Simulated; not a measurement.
# Ta13N16 defect cell: relaxing cell and atoms

The task, for Ta13N16 defect cell: one run (relaxing cell and atoms).

Program: an electronic-structure code. Level of theory: DFT PBE, scalar-relativistic, plane waves, PAW. These are calculated values, not measurements.

### 1 The starting structure

Symmetry: Fmmm, No. 69, orthorhombic system. The conventional cell has a = 8.800 Å, b = 12.445 Å, c = 12.445 Å, α = 90.00°, β = 90.00°, γ = 90.00°. Ta (site symmetry 1) is surrounded by 6 N at 2.20 Å. Around Ta (site symmetry mmm) lie 6 N at 2.20 Å. Around Ta (site symmetry 2/m) lie 6 N at 2.20 Å. Ta (site symmetry m2m) is surrounded by 6 N at 2.20 Å. Around N (site symmetry m) lie 5 Ta at 2.20 Å. N (site symmetry m) is surrounded by 4 Ta at 2.20 Å. N (site symmetry 2/m) has 6 Ta at 2.20 Å as nearest neighbours. N (site symmetry 222) has 6 Ta at 2.20 Å as nearest neighbours. Only part of the 10 independent sites is listed.

Coordinates:

```cif
data_structure
_symmetry_space_group_name_H-M 'P 1'
_symmetry_Int_Tables_number 1
_cell_length_a 7.6210
_cell_length_b 7.6210
_cell_length_c 7.6210
_cell_angle_alpha 109.471
_cell_angle_beta 109.471
_cell_angle_gamma 109.471
_cell_volume 340.74
loop_
_atom_site_label
_atom_site_type_symbol
_atom_site_fract_x
_atom_site_fract_y
_atom_site_fract_z
_atom_site_occupancy
Ta1 Ta 0.00000 0.25000 0.75000 1
Ta2 Ta 0.00000 0.50000 0.50000 1
Ta3 Ta 0.00000 0.75000 0.25000 1
Ta4 Ta 0.00000 0.00000 0.00000 1
Ta5 Ta 0.25000 0.50000 0.25000 1
Ta6 Ta 0.50000 0.75000 0.75000 1
Ta7 Ta 0.50000 0.00000 0.50000 1
Ta8 Ta 0.50000 0.25000 0.25000 1
Ta9 Ta 0.75000 0.50000 0.75000 1
Ta10 Ta 0.50000 0.50000 0.00000 1
Ta11 Ta 0.75000 0.75000 0.50000 1
Ta12 Ta 0.75000 0.00000 0.25000 1
Ta13 Ta 0.75000 0.25000 0.00000 1
N1 N 0.50000 0.75000 0.25000 1
N2 N 0.50000 0.00000 0.00000 1
N3 N 0.50000 0.25000 0.75000 1
N4 N 0.75000 0.50000 0.25000 1
N5 N 0.50000 0.50000 0.50000 1
N6 N 0.75000 0.75000 0.00000 1
N7 N 0.75000 0.00000 0.75000 1
N8 N 0.00000 0.25000 0.25000 1
N9 N 0.75000 0.25000 0.50000 1
N10 N 0.00000 0.50000 0.00000 1
N11 N 0.00000 0.75000 0.75000 1
N12 N 0.25000 0.00000 0.25000 1
N13 N 0.00000 0.00000 0.50000 1
N14 N 0.25000 0.25000 0.00000 1
N15 N 0.25000 0.50000 0.75000 1
N16 N 0.25000 0.75000 0.50000 1
```

### 2 Relaxing cell and atoms: Ta13N16 defect cell, no spin

Input file input.yaml:

```yaml
crystal:
  lattice:
    - [-4.4, 4.4, 4.4]
    - [4.4, -4.4, 4.4]
    - [4.4, 4.4, -4.4]
  atoms:
    - { symbol: Ta, position: [0.0, 0.25, 0.75] }
    - { symbol: Ta, position: [0.0, 0.5, 0.5] }
    - { symbol: Ta, position: [0.0, 0.75, 0.25] }
    - { symbol: Ta, position: [0.0, 0.0, 0.0] }
    - { symbol: Ta, position: [0.25, 0.5, 0.25] }
    - { symbol: Ta, position: [0.5, 0.75, 0.75] }
    - { symbol: Ta, position: [0.5, 0.0, 0.5] }
    - { symbol: Ta, position: [0.5, 0.25, 0.25] }
    - { symbol: Ta, position: [0.75, 0.5, 0.75] }
    - { symbol: Ta, position: [0.5, 0.5, 0.0] }
    - { symbol: Ta, position: [0.75, 0.75, 0.5] }
    - { symbol: Ta, position: [0.75, 0.0, 0.25] }
    - { symbol: Ta, position: [0.75, 0.25, 0.0] }
    - { symbol: "N", position: [0.5, 0.75, 0.25] }
    - { symbol: "N", position: [0.5, 0.0, 0.0] }
    - { symbol: "N", position: [0.5, 0.25, 0.75] }
    - { symbol: "N", position: [0.75, 0.5, 0.25] }
    - { symbol: "N", position: [0.5, 0.5, 0.5] }
    - { symbol: "N", position: [0.75, 0.75, 0.0] }
    - { symbol: "N", position: [0.75, 0.0, 0.75] }
    - { symbol: "N", position: [0.0, 0.25, 0.25] }
    - { symbol: "N", position: [0.75, 0.25, 0.5] }
    - { symbol: "N", position: [0.0, 0.5, 0.0] }
    - { symbol: "N", position: [0.0, 0.75, 0.75] }
    - { symbol: "N", position: [0.25, 0.0, 0.25] }
    - { symbol: "N", position: [0.0, 0.0, 0.5] }
    - { symbol: "N", position: [0.25, 0.25, 0.0] }
    - { symbol: "N", position: [0.25, 0.5, 0.75] }
    - { symbol: "N", position: [0.25, 0.75, 0.5] }
scf:
  occupations: { method: gaussian, width: 0.1 }
output:
  forces: true
  stress: false
  eigenvalues: true
  write_density: true
  write_potential: true
  elf: true
  volumetric_format: npy
hamiltonian:
  xc: pbe
relax:
  f_tol: 0.01
  max_steps: 60
  cell: { stress_tol: 0.05 }
kpoints:
  mp_grid: { grid: [6, 6, 6] }
```

The run is started by

```sh
$ dft run input.yaml --threads 8 --pin off --max-ram 14336MiB --backend cpu --events-out ev --progress --plain --runs-dir out
```

Output:

```text
Warning: RAYON_NUM_THREADS=8 ignored (pool sized by the plan → 8); use --threads N
Engine: dft, aarch64-unknown-linux-gnu
Pseudopotentials: kind: paw
Pseudopotential: Ta, paw, valence charge 13, recommended cutoff 420 eV (normal), Ta.paw
Pseudopotential: N, paw, valence charge 5, recommended cutoff 420 eV (normal), N.paw
Functional definition: PBE
  parameter kappa = 0.804
  parameter beta = 0.06672455060314922
  exchange = pbe_x(kappa = kappa, mu = beta*pi^2/3)
  correlation = pbe_c(beta = beta)
Crystal: 29 atoms, lattice volume = 340.736 Å³
Basis set: ecut = 420 eV, 6699 PW (Γ), exchange–correlation on 108×108×108 points (8 copies of the dense FFT grid, shifted against one another)
Bands: 154, of which v1, the nominal top of the filled ones, is band 125 counted from 1 (124 counted from 0)
Symmetry: 8 space group operations
Space group: Fmmm (ITA 69), of the structure as read, at distance tolerance 7.0e-5 Å
k-points: 46 of 216
Non-local potential: Ta, projectors of the file, l = 0: 3, l = 1: 2, l = 2: 2, l = 3: 1
Non-local potential: N, projectors of the file, l = 0: 2, l = 1: 2, l = 2: 1
PAW form: soft (Blöchl's): semilocal exchange-correlation on the pseudo side does not see the compensation charge
PAW one-centre angular grid: Ta, 590 points (default); XC on 64 Gauss nodes
PAW one-centre angular grid: N, 110 points (default); XC on 64 Gauss nodes
Initial density: superposition of atomic densities (neutral atoms: chi_scale 0, normalization atom), corrected by the library's trained network
Initial wavefunctions: pseudopotential atomic-orbital guess
Functional: x = pbe(κ = 0.804, μ = 0.2195149727645171), c = pbe(β = 0.06672455060314922)
SCF iter   1: F=—  HF=-135289.786196 eV  |F-HF|=—  |Δ(HF+E_count)|=         —  Δρ=5.73e-3  dr2=1.01e-1  ethr=1.77e-3  ⟨swp⟩=6.9  Hψ=29136  notcnv=0  defer=1
preconditioner: auto → LDOS  [metal: Δε(μ)=0.000 eV  Ē_g=9.141 eV  σ=0.100 eV  W_gap=0.00  n_scr=86 (ndim 8)  ℏωp=24.2 eV  f_vac=0.021  D(μ)=8.45/eV (n_scr^D=54)  β→1.0]
SCF iter   2: F=—  HF=-135289.783454 eV  |F-HF|=—  |Δ(HF+E_count)|=   2.74e-3  Δρ=3.48e-3  dr2=4.21e-2  ethr=4.04e-5  ⟨swp⟩=2.1  Hψ=11514  notcnv=0  defer=15
SCF iter   3: F=—  HF=-135289.775188 eV  |F-HF|=—  |Δ(HF+E_count)|=   8.27e-3  Δρ=6.48e-4  dr2=1.38e-3  ethr=1.69e-5  ⟨swp⟩=2.0  Hψ=9497  notcnv=0  defer=15
SCF iter   4: F=—  HF=-135289.775061 eV  |F-HF|=—  |Δ(HF+E_count)|=   1.27e-4  Δρ=1.40e-4  dr2=6.93e-5  ethr=5.55e-7  ⟨swp⟩=2.1  Hψ=9523  notcnv=0  defer=15
SCF iter   5: F=—  HF=-135289.774836 eV  |F-HF|=—  |Δ(HF+E_count)|=   2.25e-4  Δρ=2.88e-5  dr2=3.11e-6  ethr=2.78e-8  ⟨swp⟩=2.3  Hψ=9555  notcnv=0  defer=15
SCF iter   6: F=—  HF=-135289.774836 eV  |F-HF|=—  |Δ(HF+E_count)|=   7.61e-7  Δρ=7.46e-6  dr2=1.43e-7  ethr=1.25e-9  ⟨swp⟩=2.6  Hψ=10126  notcnv=0  defer=11
SCF iter   7: F=-135289.774836 eV  HF=-135289.774836 eV  |F-HF|=3.93e-9  |Δ(HF+E_count)|=   5.82e-8  Δρ=1.92e-6  dr2=1.18e-8  ethr=4.02e-11  ⟨swp⟩=17.5  Hψ=57574  notcnv=0
SCF 1 converged in 7 iterations: F = -135289.774836 eV  dr2 = 1.18e-8
relax step   1: F+E_penalty+E_count = -135289.77483645 eV  Δ(F+E_penalty+E_count) = +0.000e0 eV  max|allowed force component| = 1.644e0 eV/Å  Δτ_max = 0.0000 Å  P = -11.146 GPa  Ω = 340.736 Å³  (7 SCF iters, dr2 threshold 1.00e-7 eV, accepted)
[... from here on, the SCF cycles and remarks between the steps are left out, and one step in 2 is shown ...]
relax step   2: F+E_penalty+E_count = -135291.44799843 eV  Δ(F+E_penalty+E_count) = -1.673e0 eV  max|allowed force component| = 4.096e-1 eV/Å  Δτ_max = 0.0962 Å  P = +7.024 GPa  Ω = 321.350 Å³  energy of the carried Pulay correction = +6.076e-2 eV  (7 SCF iters, dr2 threshold 2.90e-6 eV, accepted)
relax step   4: F+E_penalty+E_count = -135291.76887620 eV  Δ(F+E_penalty+E_count) = -5.226e-2 eV  max|allowed force component| = 1.168e-1 eV/Å  Δτ_max = 0.0338 Å  P = -0.341 GPa  Ω = 328.814 Å³  energy of the carried Pulay correction = +3.695e-2 eV  (6 SCF iters, dr2 threshold 2.90e-6 eV, accepted)
relax step   6: F+E_penalty+E_count = -135291.78336369 eV  Δ(F+E_penalty+E_count) = -8.240e-3 eV  max|allowed force component| = 3.555e-2 eV/Å  Δτ_max = 0.0109 Å  P = -0.061 GPa  Ω = 328.477 Å³  energy of the carried Pulay correction = +3.801e-2 eV  (5 SCF iters, dr2 threshold 2.61e-6 eV, accepted)
relax step   8: F+E_penalty+E_count = -135291.78415204 eV  Δ(F+E_penalty+E_count) = -2.578e-4 eV  max|allowed force component| = 4.539e-3 eV/Å  Δτ_max = 0.0032 Å  P = -0.002 GPa  Ω = 328.405 Å³  energy of the carried Pulay correction = +3.824e-2 eV  (6 SCF iters, dr2 threshold 1.41e-8 eV, accepted)
relax step  10: F+E_penalty+E_count = -135291.75397608 eV  Δ(F+E_penalty+E_count) = -6.887e-4 eV  max|allowed force component| = 6.369e-3 eV/Å  Δτ_max = 0.0006 Å  P = +0.011 GPa  Ω = 328.215 Å³  energy of the carried Pulay correction = +6.012e-4 eV  (4 SCF iters, dr2 threshold 1.06e-7 eV, accepted)
relax step  11: F+E_penalty+E_count = -135291.75344308 eV  Δ(F+E_penalty+E_count) = +5.330e-4 eV  max|allowed force component| = 6.357e-3 eV/Å  Δτ_max = 0.0000 Å  P = +0.009 GPa  Ω = 328.215 Å³  stress off target by 2.33e-2 GPa  SCF on the basis re-selected at this cell (its energy is not comparable with the rows above)  (4 SCF iters)
[... 1 line left out ...]
SCF converged after 4 iterations
Free energy (F): -135291.753443 eV
Harris-Foulkes:  -135291.753443 eV  (|F-HF|=8.73e-11)
Internal energy: -135291.699875 eV  (E = F + TS)
E sigma→0 (E₀):  -135291.726659 eV
Entropy (-TS):   -0.053568 eV (-1.847 meV/atom)
Fermi energy:    17.948199 eV
--- Per-component energies (eV) ---
  E_band       = -1181.870552
  E_kinetic    = 6864.115816
  E_local      = -10696.683129  (includes V_loc(G=0)·N_el)
  E_nonlocal   = 914.962886
  E_hartree    = 3701.363211
  E_xc         = -3811.593846
  E_vxc        = -3888.921174  (∫ρ·V_xc dr)
  E_paw        = -111194.131564  (= ΣΔE_a)
  E_vpaw       = -1778.074750  (= ΣTr[D̂ρ^β])
  E_aug_tail   = 0.003538  (compensation charges beyond the density's cutoff)
  E_ewald      = -21069.736786
  E_smearing   = -0.053568  (= −TS)
  E_closure    = 0.000000  (closes the sum)
  Σ components = -135291.753443   (vs F -135291.753443, Δ=0.00e0)
--- Forces (eV/Å), atoms counted from 1 ---
  atom   1  Ta     0.00011519     0.00046757    -0.00030011
  atom   2  Ta    -0.00011519    -0.00030011     0.00046757
  atom   3  Ta    -0.00011519     0.00046757    -0.00030011
  atom   4  Ta     0.00011519    -0.00030011     0.00046757
  atom   5  Ta     0.00000000     0.00000000     0.00000000
  atom   6  Ta    -0.00011519    -0.00046757     0.00030011
  atom   7  Ta    -0.00011519     0.00030011    -0.00046757
  atom   8  Ta     0.00011519    -0.00046757     0.00030011
  atom   9  Ta     0.00000000     0.00000000     0.00000000
  atom  10  Ta     0.00011519     0.00030011    -0.00046757
  atom  11  Ta    -0.00000000    -0.00124008    -0.00124008
  atom  12  Ta    -0.00000000     0.00000000     0.00000000
  atom  13  Ta     0.00000000     0.00124008     0.00124008
  atom  14  N      0.00000000     0.00161612    -0.00009497
  atom  15  N     -0.00000000     0.00248764     0.00088830
  atom  16  N      0.00000000     0.00088830     0.00248764
  atom  17  N      0.00000000    -0.00000000     0.00000000
  atom  18  N     -0.00000000    -0.00009497     0.00161612
  atom  19  N      0.00000000     0.00000000    -0.00000000
  atom  20  N      0.00000000    -0.00000000     0.00000000
  atom  21  N     -0.00000000    -0.00161612     0.00009497
  atom  22  N     -0.00000000    -0.00000000     0.00000000
  atom  23  N      0.00000000     0.00009497    -0.00161612
  atom  24  N      0.00000000    -0.00088830    -0.00248764
  atom  25  N      0.00000000    -0.00000000    -0.00000000
  atom  26  N      0.00000000    -0.00248764    -0.00088830
  atom  27  N      0.00635693    -0.00000000     0.00000000
  atom  28  N      0.00000000     0.00000000    -0.00000000
  atom  29  N     -0.00635693     0.00000000     0.00000000
  max |Σ_I F_I| component: 2.60e-18 eV/Å
--- Stress (GPa, compression-positive) ---
        0.023261      -0.000000       0.000000
       -0.000000       0.002552      -0.004595
        0.000000      -0.004595       0.002552
  P = ⅓ Tr σ = 0.0095 GPa (0.095 kbar)
--- Band table (eV; the first three rows and the last of 46) ---
[... 4 lines left out ...]
--- Relaxed structure (9 steps of the walk, 9 accepted, 2 SCFs on fresh bases) ---
  F+E_penalty+E_count = -135291.75344308 eV   max|allowed force component| = 6.357e-3 eV/Å   (the final SCF, on the basis selected at the relaxed cell)
  cell:  # Å, volume = 328.2146 Å³
    - [-4.3036708556435554, 4.378099182677749, 4.378099182677749]
    - [4.3036708556435554, -4.354850305230835, 4.354850305230835]
    - [4.3036708556435554, 4.354850305230835, -4.354850305230835]
  atoms:
    - { symbol: Ta, position: [0.016151070411496188, 0.24949665415494823, 0.7444483734026804] }
    - { symbol: Ta, position: [0.016151070411496153, 0.516654416256548, 0.5217026970088158] }
    - { symbol: Ta, position: [0.016151070411496243, 0.7717026970088159, 0.2666544162565479] }
    - { symbol: Ta, position: [0.01615107041149615, -0.005551626597319551, -0.0005033458450517114] }
    - { symbol: Ta, position: [0.24999999999999997, 0.5, 0.25] }
    - { symbol: Ta, position: [0.4838489295885037, 0.7505033458450516, 0.7555516265973196] }
    - { symbol: Ta, position: [0.4838489295885037, 0.005551626597319521, 0.5005033458450516] }
    - { symbol: Ta, position: [0.4838489295885038, 0.22829730299118423, 0.23334558374345213] }
    - { symbol: Ta, position: [0.75, 0.5, 0.7500000000000001] }
    - { symbol: Ta, position: [0.48384892958850373, 0.48334558374345205, -0.021702697008815733] }
    - { symbol: Ta, position: [0.7573123707024947, 0.7536561853512473, 0.5036561853512472] }
    - { symbol: Ta, position: [0.75, 0.0, 0.25000000000000006] }
    - { symbol: Ta, position: [0.7426876292975051, 0.2463438146487526, -0.003656185351247381] }
    - { symbol: N, position: [0.5013459631896982, 0.7489978092569265, 0.2523481539327715] }
    - { symbol: N, position: [0.49967672003463304, -0.0021170376763092746, 0.0017937577109423423] }
    - { symbol: N, position: [0.49967672003463304, 0.25179375771094237, 0.7478829623236907] }
    - { symbol: N, position: [0.75, 0.5000000000000001, 0.25] }
    - { symbol: N, position: [0.501345963189698, 0.5023481539327714, 0.49899780925692655] }
    - { symbol: N, position: [0.7499999999999999, 0.7500000000000001, -4.597017211338539e-17] }
    - { symbol: N, position: [0.7499999999999999, -4.597017211338539e-17, 0.7500000000000001] }
    - { symbol: N, position: [-0.0013459631896982015, 0.2510021907430734, 0.24765184606722843] }
    - { symbol: N, position: [0.75, 0.25, 0.5000000000000001] }
    - { symbol: N, position: [-0.0013459631896980684, 0.49765184606722856, 0.0010021907430733793] }
    - { symbol: N, position: [0.00032327996536683106, 0.7482062422890576, 0.7521170376763092] }
    - { symbol: N, position: [0.24999999999999997, -1.5395670849294163e-17, 0.24999999999999997] }
    - { symbol: N, position: [0.00032327996536693493, 0.0021170376763092746, 0.4982062422890577] }
    - { symbol: N, position: [0.24999999999999997, 0.24112449571462327, -0.008875504285376732] }
    - { symbol: N, position: [0.24999999999999997, 0.5, 0.75] }
    - { symbol: N, position: [0.24999999999999997, 0.7588755042853766, 0.5088755042853766] }
```

Run time: 13 min. Hardware: 8 threads of Arm Neoverse N1, shared host; peak memory 3.4 GiB.

Relaxation path:

| step | energy from step 1 (eV/cell) | largest force component (eV/Å) | pressure (GPa) | volume (Å³) |
| --- | --- | --- | --- | --- |
| 1 | 0.0000 | 1.6439 | -11.15 | 340.74 |
| 2 | -1.6732 | 0.4096 | 7.02 | 321.35 |
| 3 | -1.9418 | 0.2684 | 0.65 | 328.33 |
| 4 | -1.9940 | 0.1168 | -0.34 | 328.81 |
| 5 | -2.0003 | 0.1757 | 0.47 | 328.13 |
| 6 | -2.0085 | 0.0355 | -0.06 | 328.48 |
| 7 | -2.0091 | 0.0150 | 0.01 | 328.42 |
| 8 | -2.0093 | 0.0045 | 0.00 | 328.40 |
| 9 | -1.9785 | 0.0046 | -0.16 | 328.40 |
| 10 | -1.9791 | 0.0064 | 0.01 | 328.21 |
| 11 | -1.9786 | 0.0064 | 0.01 | 328.21 |

Step 1 is the start. Steps 9, 11 each repeat the geometry before them on a plane-wave basis chosen anew, so the energy can jump there without any move.

|  | before | after | change |
| --- | --- | --- | --- |
| a (Å) | 7.621 | 7.540 | -1.1 % |
| b (Å) | 7.621 | 7.513 | -1.4 % |
| c (Å) | 7.621 | 7.513 | -1.4 % |
| α (°) | 109.47 | 110.11 | +0.6 % |
| β (°) | 109.47 | 109.08 | -0.4 % |
| γ (°) | 109.47 | 109.08 | -0.4 % |
| volume (Å³/atom) | 11.75 | 11.32 | -3.7 % |
| shortest distance (Å) | 2.200 | 2.059 | -6.4 % |
| space group (0.01 Å) | Fmmm | Fmmm | same |

The run keeps the 8 symmetry operations of the start, so it could not have lowered the symmetry.

Density in a lattice plane of the grid's cell (edges 7.54 and 7.51 Å, at 0.498 of the third edge), which holds Ta and N.

Ten even steps from ' ' (0.12 e/Å³) to '@' (4.43 e/Å³):
```
**--..            --%%@@@@%%--            ..--**
..                ::++****::              ....::
          ....::........          ::==++--..    
        ..==****--..            --%%@@@@**::    
        --##%%##--            ..**@@##@@**..    
      ..--****--..            ::##@@@@%%--      
  ........::::..              ..--++==::        
++**==::                ..::....              ::
@@@@%%::            ..--**++--..            --%%
##@@##..            --######--            ..**@@
@@##::            ..--****==..            ..++@@
--..              ....::::..                ::--
          ::==++--..              ....::..      
        --%%@@@@**::            ..==****--..    
      ..**@@##@@**..            --##%%##--      
      ::##@@@@%%--            ..--****==..      
      ..--++==::                ..::::..        
::::....              ..::--..                ..
****--..            ::##@@%%++..            ..==
####--            ..##@@##@@**..          ..--##
```
Columns run along the first of these edges and rows up along the second, over one cell in 24 and 20 even steps from the bottom left corner. Atoms in the plane (fractional): Ta at (0.02, 0.52), Ta at (0.25, 0.25), Ta at (0.75, 0.75), Ta at (0.48, 0.98), N at (0.75, 0.25), N at (0.50, 0.50), N at (1.00, 0.00), N at (0.25, 0.75).

ELF in the same plane.

Ten even steps from '0' (0.02) to '9' (0.82):
```
799511221585486122113798
984113552378851221111489
531148997323212225775235
111589679731122268668412
114895159831111484048411
123797698511121486686222
232379984113553257752221
886335531148998312112215
558512211599789731122168
058411114895059732111385
885122114897688521221388
631221122489974223553136
112225775235532258998411
122268668412212589679731
111484058411113795159731
221486686222113897698521
553258752221111589985223
998422112213663135532247
679841122158888312212588
059841111484058311124794
```
Columns run along the first of these edges and rows up along the second, over one cell in 24 and 20 even steps from the bottom left corner. Atoms in the plane (fractional): Ta at (0.02, 0.52), Ta at (0.25, 0.25), Ta at (0.75, 0.75), Ta at (0.48, 0.98), N at (0.75, 0.25), N at (0.50, 0.50), N at (1.00, 0.00), N at (0.25, 0.75).

Both are smooth fields of the valence electrons: close to the nuclei they are not physical.

Maxima of ELF outside the ion cores: 0.86 beside N, off the lines to its neighbours, 0.7 Å from N; 0.86 in the shell around N, 0.7 Å from N; 0.86 on the N–Ta line, 0.7 Å from N.

### 3 Summary of results

```
step  energy (eV)  gap on the mesh (eV)    time
   2  -135291.727                  0.00  13 min
```

What this shows: The runs treat Ta without spin-orbit coupling. The final runs have no spin polarisation, so no magnetic state was tried and one may lie lower.
